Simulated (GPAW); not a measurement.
# MoSe (Fm-3m) in GPAW: a series of runs

The runs below take MoSe through Fermi surface, density of states, with SOGGA, RPBE+D3(BJ).

Everything below comes from runs of GPAW 26.7.0. Logs are shortened: lines on timing, memory, paths and dates and some standing lists are left out, and cuts for length are marked. The log counts tension as positive stress, the text compression.

### 1 The crystal as given

The structure is cubic, space group Fm-3m (No. 225). The conventional cell has a = 5.786 Å, b = 5.786 Å, c = 5.786 Å, α = 90.00°, β = 90.00°, γ = 90.00°. Around Mo (site symmetry m-3m) lie 6 Se at 2.89 Å. Se (site symmetry m-3m) has 6 Mo at 2.89 Å as nearest neighbours.

The cell was built by a generator and needn't be a form met in nature.

### 2 Fermi surface, SOGGA

run.py

```python
import json
import numpy as np
from ase.dft.bandgap import bandgap
from ase.io import write
from ase.spacegroup import crystal
from ase.units import GPa
from gpaw import GPAW, PW, setup_paths

setup_paths.insert(0, '.')

# Mo 4a
# Se 4b
atoms = crystal(['Mo', 'Se'],
                basis=[[0.0, 0.0, 0.0],
                       [0.5, 0.0, 0.0]],
                spacegroup=225, setting=1,  # Fm-3m
                cellpar=[5.78575902, 5.78575902, 5.78575902, 90.0, 90.0, 90.0],
                primitive_cell=True)

calc = GPAW(mode=PW(510),
            xc='GGA_X_SOGGA+GGA_C_PBE_SOL',
            kpts={'size': (4, 4, 4), 'gamma': True},
            occupations={'name': 'fermi-dirac', 'width': 0.01},
            nbands=20,
            convergence={'density': 1e-05, 'energy': 1e-05},
            mixer={'backend': 'msr1', 'nmaxold': 20},
            maxiter=50,
            txt='gpaw.txt')
atoms.calc = calc
energy = atoms.get_potential_energy()
forces = atoms.get_forces()
stress = atoms.get_stress()
calc.write('gs.gpw')
write('result.traj', atoms)
print(f'Energy: {energy:.6f} eV')
print('Forces (eV/A):')
print(forces.round(4))
print('Stress (GPa):', (stress / GPa).round(3))
print('Fermi level:', round(calc.get_fermi_level(), 4), 'eV')
print(f'Gap: {bandgap(calc)[0]:.4f} eV, direct: {bandgap(calc, direct=True)[0]:.4f} eV')

size = (6, 6, 6)
dense = calc.fixed_density(kpts={'size': size, 'gamma': True}, update_fermi_level=True,
                           convergence={'bands': 'CBM+2.0', 'eigenstates': 1e-7}, txt='dense.txt')
ef = dense.get_fermi_level()
index = np.round(dense.get_bz_k_points() * size).astype(int) % size
recip = 2 * np.pi * atoms.cell.reciprocal()
sheets = []
for s, e_kn in enumerate(dense.eigenvalues()):
    for n in range(e_kn.shape[1] - 2):
        if e_kn[:, n].min() < ef < e_kn[:, n].max():
            e = np.empty(size)
            e[tuple(index.T)] = e_kn[dense.get_bz_to_ibz_map(), n] - ef
            de = np.array([(np.roll(e, -1, c) - np.roll(e, 1, c)) * size[c] / 2 for c in range(3)])
            v = np.linalg.norm(np.einsum('vc,cxyz->vxyz', np.linalg.inv(recip), de), axis=0)
            w = np.exp(-(e / 0.1)**2) / (0.1 * np.pi**0.5)
            sheets.append({'spin': s, 'band': n, 'filled': (e < 0).mean(), 'dos': w.mean(), 'bottom': e.min(), 'top': e.max(),
                           'velocity': (w * v).sum() / w.sum() * 1.519267e5, 'slice': e[:, :, 0].round(3).tolist()})
            print(f'spin {s} band {n}: filled share {sheets[-1]["filled"]:.3f}, from {e.min():.3f} to {e.max():.3f} eV,',
                  f'{w.mean():.3f} states/eV, mean velocity {sheets[-1]["velocity"]:.3e} m/s')
print('Fermi level on the dense mesh:', round(ef, 4), 'eV,', len(sheets), 'sheets')
json.dump({'ef': ef, 'sheets': sheets}, open('fermi.json', 'w'))
```

Potentials or basis: PAW data sets generated in the run's folder for this functional, pw.

The run is started by

```sh
gpaw-setup -f GGA_X_SOGGA+GGA_C_PBE_SOL Mo Se
OMP_NUM_THREADS=1 python run.py
```

gpaw.txt:

```text
__  _  _
 | _ |_)|_||  |
 |__||  | ||/\| - 26.7.0

Input parameters:
  mode=PW(ecut=510.0),
  convergence={'density': 1e-05, 'energy': 1e-05},
  kpts=MonkhorstPack(size=(4, 4, 4), gamma=True),
  maxiter=50,
  mixer=MSR1(name='msr1', nmaxold=20, beta=0.05, reg=0.005, gb_scale=1.0, max_A=0.75, trust_scale=1.0, soft_lim=4.0, hard_lim=6.0, weight=20.0, sigma=0.015, g_ss=None),
  nbands=20,
  occupations=Occupations(name='fermi-dirac', width=0.01),
  xc=XC(name='GGA_X_SOGGA+GGA_C_PBE_SOL')

Diagonalizing LCAO Hamiltonian
Converting LCAO to pw mode

                Se

       Mo

Atoms  # Å, Bohr magnetons
|   | symbol |        x |        y |        z |    initial magnetic moments |
|---|--------|----------|----------|----------|-----------------------------|
| 0 |     Mo | 0.000000 | 0.000000 | 0.000000 | ( 0.0000,  0.0000,  0.0000) |
| 1 |     Se | 2.892880 | 2.892880 | 2.892880 | ( 0.0000,  0.0000,  0.0000) |

Unit cell  # Å
| periodic |        x |        y |        z |  lengths |    angles |
|----------|----------|----------|----------|----------|-----------|
|      yes | 0.000000 | 2.892880 | 2.892880 | 4.091149 | 60.000000 |
|      yes | 2.892880 | 0.000000 | 2.892880 | 4.091149 | 60.000000 |
|      yes | 2.892880 | 2.892880 | 0.000000 | 4.091149 | 60.000000 |

Number of symmetries: 48
Symmetry operations  # r_c * U_cc + t_c -> r_c
|    | kind |            matrix            |
|----|------|------------------------------|
|  0 |  σ   |  1, 0, 0,  1, 0,-1,  1,-1, 0 |
|  1 |  C2  |  1, 0, 0,  1,-1, 0,  1, 0,-1 |
|  2 |  E   |  1, 0, 0,  0, 1, 0,  0, 0, 1 |
|  3 |  σ   |  1, 0, 0,  0, 0, 1,  0, 1, 0 |
|  4 |  C4  |  1, 0,-1,  1, 0, 0,  1,-1, 0 |
|  5 |  S6  |  1, 0,-1,  1,-1, 0,  1, 0, 0 |
|  6 |  σ   |  1, 0,-1,  0, 1,-1,  0, 0,-1 |
|  7 |  C3  |  1, 0,-1,  0, 0,-1,  0, 1,-1 |
|  8 |  S6  |  1,-1, 0,  1, 0, 0,  1, 0,-1 |
|  9 |  C4  |  1,-1, 0,  1, 0,-1,  1, 0, 0 |
| 10 |  C3  |  1,-1, 0,  0,-1, 1,  0,-1, 0 |
| 11 |  σ   |  1,-1, 0,  0,-1, 0,  0,-1, 1 |
| 12 |  σ   |  0, 1, 0,  1, 0, 0,  0, 0, 1 |
| 13 |  C4  |  0, 1, 0,  0, 1,-1, -1, 1, 0 |
| 14 |  C3  |  0, 1, 0,  0, 0, 1,  1, 0, 0 |
| 15 |  S6  |  0, 1, 0, -1, 1, 0,  0, 1,-1 |
| 16 |  C2  |  0, 1,-1,  1, 0,-1,  0, 0,-1 |
| 17 |  σ   |  0, 1,-1,  0, 1, 0, -1, 1, 0 |
| 18 |  S4  |  0, 1,-1,  0, 0,-1,  1, 0,-1 |
| 19 |  C4  |  0, 1,-1, -1, 1, 0,  0, 1, 0 |
| 20 |  C3  |  0, 0, 1,  1, 0, 0,  0, 1, 0 |
| 21 |  σ   |  0, 0, 1,  0, 1, 0,  1, 0, 0 |
| 22 |  S6  |  0, 0, 1,  0,-1, 1, -1, 0, 1 |
| 23 |  C4  |  0, 0, 1, -1, 0, 1,  0,-1, 1 |
| 24 |  S4  |  0, 0,-1,  1, 0,-1,  0, 1,-1 |
| 25 |  C3  |  0, 0,-1,  0, 1,-1,  1, 0,-1 |
| 26 |  C2  |  0, 0,-1,  0,-1, 0, -1, 0, 0 |
| 27 |  S6  |  0, 0,-1, -1, 0, 0,  0,-1, 0 |
| 28 |  S4  |  0,-1, 1,  1,-1, 0,  0,-1, 0 |
| 29 |  C4  |  0,-1, 1,  0, 0, 1, -1, 0, 1 |
| 30 |  C2  |  0,-1, 1,  0,-1, 0,  1,-1, 0 |
| 31 |  σ   |  0,-1, 1, -1, 0, 1,  0, 0, 1 |
| 32 |  C3  |  0,-1, 0,  1,-1, 0,  0,-1, 1 |
| 33 |  S6  |  0,-1, 0,  0, 0,-1, -1, 0, 0 |
| 34 |  S4  |  0,-1, 0,  0,-1, 1,  1,-1, 0 |
| 35 |  C2  |  0,-1, 0, -1, 0, 0,  0, 0,-1 |
| 36 |  C2  | -1, 1, 0,  0, 1, 0,  0, 1,-1 |
| 37 |  S6  | -1, 1, 0,  0, 1,-1,  0, 1, 0 |
| 38 |  S4  | -1, 1, 0, -1, 0, 1, -1, 0, 0 |
| 39 |  C3  | -1, 1, 0, -1, 0, 0, -1, 0, 1 |
| 40 |  S6  | -1, 0, 1,  0, 0, 1,  0,-1, 1 |
| 41 |  C2  | -1, 0, 1,  0,-1, 1,  0, 0, 1 |
| 42 |  C3  | -1, 0, 1, -1, 1, 0, -1, 0, 0 |
| 43 |  S4  | -1, 0, 1, -1, 0, 0, -1, 1, 0 |
| 44 |  C2  | -1, 0, 0,  0, 0,-1,  0,-1, 0 |
| 45 |  i   | -1, 0, 0,  0,-1, 0,  0, 0,-1 |
| 46 |  σ   | -1, 0, 0, -1, 1, 0, -1, 0, 1 |
| 47 |  C2  | -1, 0, 0, -1, 0, 1, -1, 1, 0 |

BZ-sampling:
  Number of BZ points: 64
  Number of IBZ points: 8

  Monkhorst-Pack size: [4, 4, 4]
  Monkhorst-Pack shift: [0.125, 0.125, 0.125]

K-points  # in reciprocal-cell coordinates
|   |                                coordinates |     weight |
|---|--------------------------------------------|------------|
| 0 | (  0.00000000,   0.00000000,   0.00000000) | 0.01562500 |
| 1 | (  0.25000000,   0.25000000,   0.00000000) | 0.09375000 |
| 2 | (  0.25000000,   0.25000000,   0.25000000) | 0.12500000 |
| 3 | (  0.50000000,   0.25000000,  -0.25000000) | 0.09375000 |
| 4 | (  0.50000000,   0.25000000,   0.25000000) | 0.18750000 |
| 5 | (  0.50000000,   0.50000000,   0.00000000) | 0.04687500 |
| 6 | (  0.50000000,   0.50000000,   0.25000000) | 0.37500000 |
| 7 | (  0.50000000,   0.50000000,   0.50000000) | 0.06250000 |

Plane wave coefficients: 1283
Cutoff: 510.0 eV

Spin-components: 1 (collinear spins)
Bands:           20
Projectors:      11
Spin-degeneracy: 2
Datatype:        complex128

Parallelization:
  kpt:    1
  domain: 1
  band:   1

Density:
  Valence electrons: 20.0
  Components: 1
  Grid points: [24 24 24]
  Charge: 0.0  # |e|

Potential:
  Grid points: [24 24 24]

species:
  Mo:
    name:    Molybdenum
    Z:       42.0
    valence: 14
    core:    28
    charge:  0.0  # [|e|]
    compensation charges:
      type: gauss
      rc: 0.38  # [Å]
      lmax: 2
    cutoffs:
      filter: 2.16  # [Å]
      core: 1.42  # [Å]
    projectors
    | kind |    occ | energy [eV] | rcut [Å] |
    |------|--------|-------------|----------|
    |   4s |  2.000 |     -64.274 |    1.238 |
    |   5s |  1.000 |      -4.129 |    1.238 |
    |   4p |  6.000 |     -38.472 |    1.296 |
    |   5p |  0.000 |      -1.027 |    1.296 |
    |   4d |  5.000 |      -3.780 |    1.296 |
    |    d |        |      23.431 |    1.296 |

    Using partial waves for Mo as LCAO basis

  Se:
    name:    Selenium
    Z:       34.0
    valence: 6
    core:    28
    charge:  0.0  # [|e|]
    compensation charges:
      type: gauss
      rc: 0.27  # [Å]
      lmax: 2
    cutoffs:
      filter: 1.77  # [Å]
      core: 2.67  # [Å]
    projectors
    | kind |    occ | energy [eV] | rcut [Å] |
    |------|--------|-------------|----------|
    |   4s |  2.000 |     -17.294 |    0.847 |
    |   4p |  4.000 |      -6.521 |    1.005 |
    |    s |        |       9.918 |    0.847 |
    |    p |        |      20.690 |    1.005 |
    |    d |        |       0.000 |    0.847 |

    Using partial waves for Se as LCAO basis

Reference energy: -176132.152796  # eV

eigensolver:
  PPCG
  Converge bands: occupied
  niter=2

density mixing:
  MSR1-Mixer
  Pratt-step length: 0.05
  Maximum mixing coefficient: 0.75
  Old densities: 20
  SVD Regularization: 0.005
  Good broyden scale: 1.0
  Trust region scale: 1.0
  Backstep threshold: 4.0
  History deletion threshold: 6.0
  Fourier metric: weight=20.0, sigma=0.015

occupation numbers:
  Fermi-Dirac:
    width: 0.0100  # eV

poisson solver:
  ecut: 4080.0  # eV

xc functional:
  name: GGA_X_SOGGA+GGA_C_PBE_SOL with 2 nearest neighbor stencil

convergence criteria:
- Maximum integral of absolute [dens]ity change: 1e-05 electrons / valence electron
- Maximum [total energy] change in last 3 cyles: 1e-05 eV / valence electron
- Maximum integral of absolute [eigenst]ate change: 4e-08 eV^2 / valence electron
maximum number of iterations: 50

SCF iterations
|iter     | |      energy | eigst |  dens |
|---------|-|-------------|-------|-------|
|iter:   1| |  -14.240615 | +0.21 |       |
|iter:   2| |  -13.973344 | -1.93 | -1.07 |
|iter:   3| |  -13.554998 | -1.49 | -1.16 |
|iter:   4| |  -13.546862 | -3.27 | -1.72 |
|iter:   5| |  -13.546654 | -3.39 | -1.94 |
|iter:   6| |  -13.546848 | -4.59 | -2.47 |
|iter:   7| |  -13.546825c| -5.79 | -3.26 |
|iter:   8| |  -13.546825c| -7.12 | -4.03 |
|iter:   9| |  -13.546825c| -8.47c| -4.68 |
|iter:  10| |  -13.546825c| -8.96c| -5.51c|

Converged in 10 steps
Energy contributions relative to reference atoms: (reference = -176132.152796)

Energy contributions:
  Kinetic:         -30.525499
  Coulomb:          23.269517
  Zero:             -0.416969
  External:          0.000000
  Xc:               -5.871285
  Entropy:          -0.005179
  Spinorbit:         0.000000
  ----------------------------
  Free energy:     -13.549414
  Extrapolated:    -13.546825

dipole moment: (-21.420411, -21.420411, -21.420411)  # |e|*Ang

Fermi level: 7.209
Eigenvalues  # (at kpt = [0.000, 0.000, 0.000])
| band index |      eig [eV] | occ [0-2] |
|------------|---------------|-----------|
|          0 |       -54.117 |     2.000 |
|        ... |               |           |
|          5 |         5.061 |     2.000 |
|          6 |         5.061 |     2.000 |
|          7 |         5.061 |     2.000 |
|          8 |         6.013 |     2.000 |
|          9 |         6.013 |     2.000 |
|         10 |         6.013 |     2.000 |
|         11 |         6.176 |     2.000 |
|         12 |         6.176 |     2.000 |
|         13 |         7.790 |     0.000 |
|         14 |        15.328 |     0.000 |
|         15 |        17.155 |     0.000 |
|         16 |        17.155 |     0.000 |
|         17 |        17.155 |     0.000 |
|         18 |        18.904 |     0.000 |
|         19 |        18.904 |     0.000 |

No gap
No difference between direct/indirect transitions

Forces  # eV/Ang
|        x |        y |        z |
|----------|----------|----------|
|  0.00000 | -0.00000 |  0.00000 |  # Mo   0
| -0.00000 | -0.00000 | -0.00000 |  # Se   1

Stress tensor  # eV/Ang^3
|         x |         y |         z |
|-----------|-----------|-----------|
|  0.152513 |  0.000000 | -0.000000 |
|  0.000000 |  0.152513 | -0.000000 |
| -0.000000 | -0.000000 |  0.152513 |

# Writing to gs.gpw (mode='')
```

It took 13 s on 1 thread of Arm Neoverse V2, shared host; peak memory 0.18 GiB.

Results:

- Free energy: -13.5494 eV
- Pressure: -24.4 GPa
- Band gap on the k mesh: none (metal or under the smearing width)

Levels at points of the mesh, in eV from the Fermi level:
| k point | band 7 | band 8 | band 9 | band 10 | band 11 | band 12 | band 13 | band 14 |
| --- | --- | --- | --- | --- | --- | --- | --- | --- |
| (0.00, 0.00, 0.00) | -2.15 | -2.15 | -1.20 | -1.20 | -1.20 | -1.03 | -1.03 | 0.58 |
| (0.50, 0.50, 0.00) | -3.24 | -3.24 | -2.17 | -0.53 | 0.22 | 0.22 | 0.45 | 1.42 |
| (0.50, 0.50, 0.50) | -4.19 | -4.19 | -0.13 | -0.13 | 0.18 | 2.34 | 2.73 | 2.73 |

Caveat: the k mesh is coarse (spacing up to 0.47 Å⁻¹), so the values aren't converged; the cutoff is short for stress and forces, so pressures can be off by a GPa or more; so large a pressure means that the cell lies far from this level's equilibrium, or that cutoff or potentials fall short.

### 3 Density of states, RPBE+D3(BJ)

run.py

```python
import numpy as np
from ase import Atoms
from ase.calculators.mixing import SumCalculator
from ase.dft.bandgap import bandgap
from ase.io import write
from ase.units import GPa
from dftd3.ase import DFTD3
from gpaw import GPAW, PW

atoms = Atoms(['Mo', 'Se'],
              cell=[[0.0, 2.89287951, 2.89287951],
                    [2.89287951, 0.0, 2.89287951],
                    [2.89287951, 2.89287951, 0.0]],
              scaled_positions=[[0.0, 0.0, 0.0],
                                [0.5, 0.5, 0.5]],
              pbc=True)

calc = GPAW(mode=PW(510),
            xc='RPBE',
            kpts={'size': (4, 4, 4), 'gamma': True},
            occupations={'name': 'marzari-vanderbilt', 'width': 0.025},
            nbands=20,
            convergence={'density': 1e-05, 'energy': 1e-05},
            maxiter=100,
            txt='gpaw.txt')
atoms.calc = SumCalculator([calc, DFTD3(method='rpbe', damping='d3bj')])
energy = atoms.get_potential_energy()
forces = atoms.get_forces()
stress = atoms.get_stress()
calc.write('gs.gpw')
write('result.traj', atoms)
print(f'Energy: {energy:.6f} eV')
print('Forces (eV/A):')
print(forces.round(4))
print('Stress (GPa):', (stress / GPa).round(3))
print('Fermi level:', round(calc.get_fermi_level(), 4), 'eV')
print(f'Gap: {bandgap(calc)[0]:.4f} eV, direct: {bandgap(calc, direct=True)[0]:.4f} eV')

dense = calc.fixed_density(kpts={'size': (6, 6, 6), 'gamma': True}, update_fermi_level=True,
                           nbands=32, convergence={'bands': 'CBM+6.0', 'eigenstates': 1e-6}, txt='dos.txt')
ef = dense.get_fermi_level()
dos = dense.dos(shift_fermi_level=False)
energies = np.linspace(ef - 14, ef + 6, 401)
spins = [None]
columns = [energies] + [dos.raw_dos(energies, spin=s, width=0.05) for s in spins]
for symbol, l in [('Mo', 0), ('Mo', 1), ('Mo', 2), ('Se', 0), ('Se', 1), ('Se', 2)]:
    for s in spins:
        columns.append(sum(dos.raw_pdos(energies, a=a.index, l=l, spin=s, width=0.05)
                           for a in atoms if a.symbol == symbol))
np.savetxt('dos.dat', np.array(columns).T, fmt='%.4f')
print('Fermi level on the dense mesh:', round(ef, 4), 'eV')
```

Potentials or basis: the program's PAW data sets (release 1.2.1) made for this functional, pw.

The run is started by

```sh
OMP_NUM_THREADS=1 python run.py
```

It took 11 s on 1 thread of Arm Neoverse V2, shared host; peak memory 0.18 GiB.

The run converged. Its results:

```yaml
Free_energy: -16.2010 eV
Pressure: -39.8 GPa
Band_gap_on_the_k_mesh: none (metal or under the smearing width)
Dispersion_energy_per_atom: -2.221 eV
Density_of_states_at_the_Fermi_level: 6.77 states/eV per cell
```

Levels at points of the mesh, in eV from the Fermi level:
```csv
k point,band 6,band 7,band 8,band 9,band 10,band 11,band 12,band 13,band 14,band 15
"(0.00, 0.00, 0.00)",-2.16,-2.16,-2.16,-1.18,-1.18,-1.18,-0.99,-0.99,0.78,8.29
"(0.50, 0.50, 0.00)",-4.98,-3.25,-3.25,-2.13,-0.50,0.20,0.20,0.49,1.58,7.63
"(0.50, 0.50, 0.50)",-6.04,-4.18,-4.18,-0.13,-0.13,0.19,2.48,2.72,2.72,5.70
```

States per cell in windows of 1 eV (zero at the Fermi level; states under -8 eV left out):
```
from (eV)  total
     -8.0   0.00
     -7.0   0.00
     -6.0   1.13
     -5.0   1.84
     -4.0   2.75
     -3.0   0.30
     -2.0   0.59
     -1.0   3.28
      0.0   4.32
      1.0   1.52
      2.0   0.64
      3.0   0.74
      4.0   0.67
      5.0   1.19
```

Caveat: the k mesh is coarse (spacing up to 0.47 Å⁻¹), so the values aren't converged; the cutoff is short for stress and forces, so pressures can be off by a GPa or more; the pressure on the cell as given is tens of GPa; this smearing can pin the Fermi level at a band edge; pairwise dispersion overbinds metals, which lowers pressure and volume.
